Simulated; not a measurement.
**AlAuC4N4: from a guess to a relaxed structure**

Where does this trial cell of AlAuC4N4 go when cell and atoms are let free?

Computed with an electronic-structure code (DFT PBE, scalar-relativistic, plane waves, PAW, unless a step's input says otherwise).

### 1 The system as given

The structure is cubic, space group P-43m (No. 215). The conventional cell has a = 5.831 Å, b = 5.831 Å, c = 5.831 Å, α = 90.00°, β = 90.00°, γ = 90.00°. Al (site symmetry -43m) has 4 N at 1.96 Å in its first shell of neighbours. Around C (site symmetry 3m) lie 1 N at 1.17 Å and 1 Au at 1.92 Å. Around Au (site symmetry -43m) lie 4 C at 1.92 Å. Around N (site symmetry 3m) lie 1 C at 1.17 Å and 1 Al at 1.96 Å.

Structure file:

```cif
data_structure
_symmetry_space_group_name_H-M 'P 1'
_symmetry_Int_Tables_number 1
_cell_length_a 5.8307
_cell_length_b 5.8307
_cell_length_c 5.8307
_cell_angle_alpha 90.000
_cell_angle_beta 90.000
_cell_angle_gamma 90.000
_cell_volume 198.22
loop_
_atom_site_label
_atom_site_type_symbol
_atom_site_fract_x
_atom_site_fract_y
_atom_site_fract_z
_atom_site_occupancy
Al1 Al 0.50000 0.50000 0.50000 1
C1 C 0.18982 0.18982 0.18982 1
C2 C 0.18982 0.81018 0.81018 1
C3 C 0.81018 0.18982 0.81018 1
C4 C 0.81018 0.81018 0.18982 1
Au1 Au 0.00000 0.00000 0.00000 1
N1 N 0.30567 0.30567 0.30567 1
N2 N 0.30567 0.69433 0.69433 1
N3 N 0.69433 0.30567 0.69433 1
N4 N 0.69433 0.69433 0.30567 1
```

A structure generator made this guess: two interpenetrating cyanide-bridged diamond nets (P-43m, No. 215). Its size is a rough estimate.

### 2 Probe: one point on a coarse mesh

The input, input.yaml:

```yaml
crystal:
  lattice:
    - [5.83066037, 0.0, 0.0]
    - [0.0, 5.83066037, 0.0]
    - [0.0, 0.0, 5.83066037]
  atoms:
    - { symbol: Al, position: [0.5, 0.5, 0.5] }
    - { symbol: C, position: [0.18982077, 0.18982077, 0.18982077] }
    - { symbol: C, position: [0.18982077, 0.81017923, 0.81017923] }
    - { symbol: C, position: [0.81017923, 0.18982077, 0.81017923] }
    - { symbol: C, position: [0.81017923, 0.81017923, 0.18982077] }
    - { symbol: Au, position: [0.0, 0.0, 0.0] }
    - { symbol: "N", position: [0.30567383, 0.30567383, 0.30567383] }
    - { symbol: "N", position: [0.30567383, 0.69432617, 0.69432617] }
    - { symbol: "N", position: [0.69432617, 0.30567383, 0.69432617] }
    - { symbol: "N", position: [0.69432617, 0.69432617, 0.30567383] }
basis:
  ecutwfc: 420
kpoints:
  mp_grid: { grid: [4, 4, 4] }
hamiltonian:
  xc: pbe
scf:
  occupations: { method: gaussian, width: 0.1 }
  lower_state_search: "off"
output:
  forces: true
  stress: true
  eigenvalues: true
```

Run with:

```bash
$ dft run input.yaml --threads 1 --pin off --max-ram 2560MiB --backend cpu --events-out ev --progress --plain --runs-dir out
```

The log of the run (excerpt; [...] marks lines left out):

```text
Warning: RAYON_NUM_THREADS=1 ignored (pool sized by the plan → 1); use --threads N
[...]
Pseudopotentials: kind: paw
Pseudopotential: Al, paw, valence charge 3, recommended cutoff 420 eV (normal), Al.paw
Pseudopotential: C, paw, valence charge 4, recommended cutoff 420 eV (normal), C.paw
Pseudopotential: Au, paw, valence charge 19, recommended cutoff 420 eV (normal), Au.paw
Pseudopotential: N, paw, valence charge 5, recommended cutoff 420 eV (normal), N.paw
Functional definition: PBE
[...]
Crystal: 10 atoms, lattice volume = 198.223 Å³
Basis set: ecut = 420 eV, 3887 PW (Γ), exchange–correlation on 80×80×80 points (8 copies of the dense FFT grid, shifted against one another)
[...]
E sigma→0 (E₀):  -16223.652006 eV
Fermi energy:    3.067665 eV
[...]
--- Forces (eV/Å), atoms counted from 1 ---
  atom   1  Al    -0.00000000     0.00000000    -0.00000000
  atom   2  C      1.25319916     1.25319916     1.25319916
  atom   3  C      1.25319916    -1.25319916    -1.25319916
  atom   4  C     -1.25319916     1.25319916    -1.25319916
  atom   5  C     -1.25319916    -1.25319916     1.25319916
  atom   6  Au    -0.00000000     0.00000000     0.00000000
  atom   7  N      1.48599056     1.48599056     1.48599056
  atom   8  N      1.48599056    -1.48599056    -1.48599056
[...]
--- Stress (GPa, compression-positive) ---
        3.034984      -0.000000       0.000000
       -0.000000       3.034984       0.000000
        0.000000       0.000000       3.034984
  P = ⅓ Tr σ = 3.0350 GPa (30.350 kbar)
--- Band table (eV; the first three rows and the last of 10) ---
[...]
```

Run time: 11 s. Hardware: 1 thread of Intel Xeon at 2.50GHz (Skylake/Cascade Lake), shared host; peak memory 0.41 GiB.

Read-out: pressure 3.0 GPa, largest force 2.57 eV/Å, gap on this mesh 4.16 eV. A cheap, loose relaxation comes first.

(Continued in part 2 of 3.)
